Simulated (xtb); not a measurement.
**C5H12Si (SMILES CC/C=C\[SiH2]C): GFN0-xTB**

Aim: the vertical singlet–triplet gap of C5H12Si at GFN0-xTB, from 2 runs. 

Program for the calculation: xtb 6.7.1.

## (1) Starting point

C5H12Si has 18 atoms, charge 0, and is taken as a singlet. SMILES: `CC/C=C\[SiH2]C`. The shape is that of a GFN2-xTB optimisation. This is one conformer, not always the lowest.

Some bond lengths: C1–C2 1.530 Å, C2–C3 1.494 Å, C3–C4 1.327 Å, C4–Si5 1.884 Å, Si5–C6 1.897 Å, C1–H7 1.088 Å, C1–H8 1.088 Å, C1–H9 1.088 Å, C2–H10 1.091 Å, C2–H11 1.094 Å, C3–H12 1.086 Å, C4–H13 1.085 Å, Si5–H14 1.472 Å, Si5–H15 1.472 Å, C6–H16 1.087 Å, C6–H17 1.087 Å. Some angles: C1–C2–C3 110.7°, C2–C3–C4 125.3°, C3–C4–Si5 126.4°, C4–Si5–C6 107.5°, C1–C2–H10 109.6°, C1–C2–H11 109.0°, C3–C2–H10 109.8°, C3–C2–H11 109.2°, C2–C1–H7 110.5°, C2–C1–H8 110.0°.

## (2) Energy and gradient at GFN0-xTB

Input file xtb.inp:

```
$chrg 0
$spin 0
$end
```

Input file coord:

```
$coord angs
     1.2419400     0.0850200    -2.5131900  C
     1.4179500    -0.5601600    -1.1375000  C
     1.3509500     0.4705300    -0.0586300  C
     0.3722200     0.5898100     0.8292100  C
    -1.1537500    -0.5069600     0.9632700  Si
    -2.2752800     0.2375400     2.3002200  C
     1.3003400    -0.6663700    -3.2972900  H
     0.2732100     0.5756300    -2.5725900  H
     2.0164800     0.8290600    -2.6891900  H
     0.6400000    -1.3089600    -0.9828600  H
     2.3908300    -1.0582000    -1.1000900  H
     2.1798000     1.1723700    -0.0594200  H
     0.4487900     1.3992400     1.5471700  H
    -1.8922400    -0.5526000    -0.3087000  H
    -0.7816300    -1.8787300     1.3452500  H
    -2.5709900     1.2527900     2.0498100  H
    -1.7766000     0.2685000     3.2652300  H
    -3.1820400    -0.3485100     2.4193000  H
$end
```

The run is started by

```
$ xtb --grad --input xtb.inp --gfn 0 -- coord > out.txt
```

The log of the run:

```text
* xtb version 6.7.1
[...]
          :  # basis functions                  54          :
[...]
          :  # electrons                        36          :
[...]
 Zeroth order Hamiltonian       ...        0 min,  0.001 sec (  9.987%)
[...]
         ::                     SUMMARY                     ::
         :::::::::::::::::::::::::::::::::::::::::::::::::::::
         :: total energy             -19.051798806906 Eh    ::
         :: gradient norm              0.022066507426 Eh/a0 ::
         :: HOMO-LUMO gap              4.160521889471 eV    ::
         ::.................................................::
         :: H0 energy                -19.295170687126 Eh    ::
         :: repulsion energy           0.315862413147 Eh    ::
         :: electrostat energy        -0.067190018111 Eh    ::
         :: -> Gsolv                   0.000000000000 Eh    ::
         ::    -> Gsasa                0.000000000000 Eh    ::
         ::    -> Gshift               0.000000000000 Eh    ::
         :: dispersion energy         -0.005300514816 Eh    ::
         :: short-range corr.          0.000000000000 Eh    ::
         :: add. restraining           0.000000000000 Eh    ::
         :: total charge               0.000000000000 e     ::
         :::::::::::::::::::::::::::::::::::::::::::::::::::::
[...]
        18        2.0000           -0.4344903             -11.8231 (HOMO)
        19                         -0.2815939              -7.6626 (LUMO)
[...]
     #   Z          covCN         q      C6AA      α(0)
     1   6 C        3.754    -0.380    32.133     8.180
     2   6 C        3.804    -0.064    24.320     7.107
     3   6 C        2.901    -0.077    31.524     9.177
     4   6 C        2.786    -0.391    41.581    10.529
     5  14 Si       3.597     0.567   135.883    21.610
     6   6 C        3.650    -0.697    43.659     9.595
     7   1 H        0.925     0.111     1.684     2.029
     8   1 H        0.925     0.127     1.558     1.952
     9   1 H        0.925     0.118     1.627     1.995
    10   1 H        0.924     0.064     2.158     2.297
    11   1 H        0.924     0.063     2.166     2.301
    12   1 H        0.925     0.090     1.879     2.144
    13   1 H        0.925     0.149     1.401     1.851
    14   1 H        0.916    -0.104     5.706     3.736
[...]
     #   Z sym  total        # sym  WBO       # sym  WBO       # sym  WBO
 ---------------------------------------------------------------------------
     1   6 C    3.980 --     2 C    1.003     7 H    0.984     8 H    0.982
                             9 H    0.982
     2   6 C    3.989 --     3 C    1.029     1 C    1.003    11 H    0.967
                            10 H    0.960
     3   6 C    3.974 --     4 C    1.901     2 C    1.029    12 H    0.964
     4   6 C    3.897 --     3 C    1.901     5 Si   0.956    13 H    0.956
     5  14 Si   3.979 --     6 C    0.989     4 C    0.956    14 H    0.890
                            15 H    0.890
     6   6 C    3.887 --     5 Si   0.989    18 H    0.953    16 H    0.953
                            17 H    0.953
     7   1 H    0.982 --     1 C    0.984
     8   1 H    0.983 --     1 C    0.982
     9   1 H    0.981 --     1 C    0.982
[...]
          | TOTAL ENERGY              -19.051798806906 Eh   |
          | GRADIENT NORM               0.022066507426 Eh/α |
          | HOMO-LUMO GAP               4.160521889471 eV   |
           -------------------------------------------------
[...]
```

Standard error:

```text
normal termination of xtb
```

Wall time 0.086 s (1 thread of AMD EPYC, shared host).

## (3) The triplet at the same level

Input file input.inp:

```
$chrg 0
$spin 2
$end
```

Input file coord:

```
$coord
      2.346926463218      0.160664515116     -4.749240799148  c
      2.679537158413     -1.058548985970     -2.149563466762  c
      2.552925508063      0.889172833420     -0.110794642687  c
      0.703393858108      1.114579365566      1.566979799801  c
     -2.180271516287     -0.958015556140      1.820316484068  si
     -4.299656056839      0.448885543644      4.346785826387  c
      2.457286468896     -1.259256797667     -6.230975053467  h
      0.516292074509      1.087783049118     -4.861490530951  h
      3.810594935785      1.566696340882     -5.081832597082  h
      1.209424719760     -2.473575908090     -1.857336218850  h
      4.518013910539     -1.999708185079     -2.078868812440  h
      4.119225006459      2.215458216728     -0.112287526325  h
      0.848090187471      2.644180382621      2.923727568237  h
     -3.575815362062     -1.044262656468     -0.583358454672  h
     -1.477066630791     -3.550285162118      2.542154069153  h
     -4.858466969152      2.367429991670      3.873579507519  h
     -3.357287433010      0.507391464462      6.170390433912  h
     -6.013184117604     -0.658588451693      4.571814413307  h
$end
```

The run is started by

```
$ xtb coord --grad --json -I input.inp --gfn 0 > xtb.out 2> xtb.err
```

The log of the run, shortened:

```text
* xtb version 6.7.1
[...]
          :  # basis functions                  54          :
[...]
          :  # electrons                        36          :
[...]
 Zeroth order Hamiltonian       ...        0 min,  0.001 sec (  9.659%)
[...]
         ::                     SUMMARY                     ::
         :::::::::::::::::::::::::::::::::::::::::::::::::::::
         :: total energy             -18.898933396379 Eh    ::
         :: gradient norm              0.117052454581 Eh/a0 ::
         :: HOMO-LUMO gap              1.806052773508 eV    ::
         ::.................................................::
         :: H0 energy                -19.142305276591 Eh    ::
         :: repulsion energy           0.315862413139 Eh    ::
         :: electrostat energy        -0.067190018110 Eh    ::
         :: -> Gsolv                   0.000000000000 Eh    ::
         ::    -> Gsasa                0.000000000000 Eh    ::
         ::    -> Gshift               0.000000000000 Eh    ::
         :: dispersion energy         -0.005300514816 Eh    ::
         :: short-range corr.          0.000000000000 Eh    ::
         :: add. restraining           0.000000000000 Eh    ::
         :: total charge               0.000000000000 e     ::
         :::::::::::::::::::::::::::::::::::::::::::::::::::::
[...]
        19        1.0000           -0.2815939              -7.6626 (HOMO)
        20                         -0.2152227              -5.8565 (LUMO)
[...]
          | TOTAL ENERGY              -18.898933396379 Eh   |
          | GRADIENT NORM               0.117052454581 Eh/α |
          | HOMO-LUMO GAP               1.806052773508 eV   |
           -------------------------------------------------
[...]
```

Standard error:

```text
normal termination of xtb
```

Wall time 0.08 s (1 thread of AMD EPYC, shared host).

## (4) Results

At GFN0-xTB:

| quantity | value |
| --- | --- |
| singlet: total energy | -19.05180 Eh |
| singlet: dipole moment | 1.12 D |
| singlet: HOMO energy | -11.82 eV |
| singlet: LUMO energy | -7.66 eV |
| singlet: HOMO–LUMO gap | 4.16 eV |
| singlet: dispersion energy | -13.92 kJ/mol |
| singlet: largest force on an atom | 0.673 eV/Å |
| singlet: mean polarisability (D4 model) | 93.5 bohr³ |
| triplet: total energy | -18.89893 Eh |
| triplet: dipole moment | 4.81 D |
| triplet: HOMO energy (partly filled) | -7.66 eV |
| triplet: LUMO energy | -5.86 eV |
| triplet: dispersion energy | -13.92 kJ/mol |
| triplet: largest force on an atom | 4.303 eV/Å |
| triplet: mean polarisability (D4 model) | 93.5 bohr³ |
| vertical energy of the triplet above the singlet | 4.160 eV |

What this shows: The method runs without spin polarisation, so open shells lack the exchange term that lowers high spin: such gaps come out too high and can have the wrong sign. The largest force (singlet) is 0.67 eV/Å: the shape isn't a stationary point for this species at this level. At this shape the triplet lies 4.16 eV (96 kcal/mol) above the singlet.
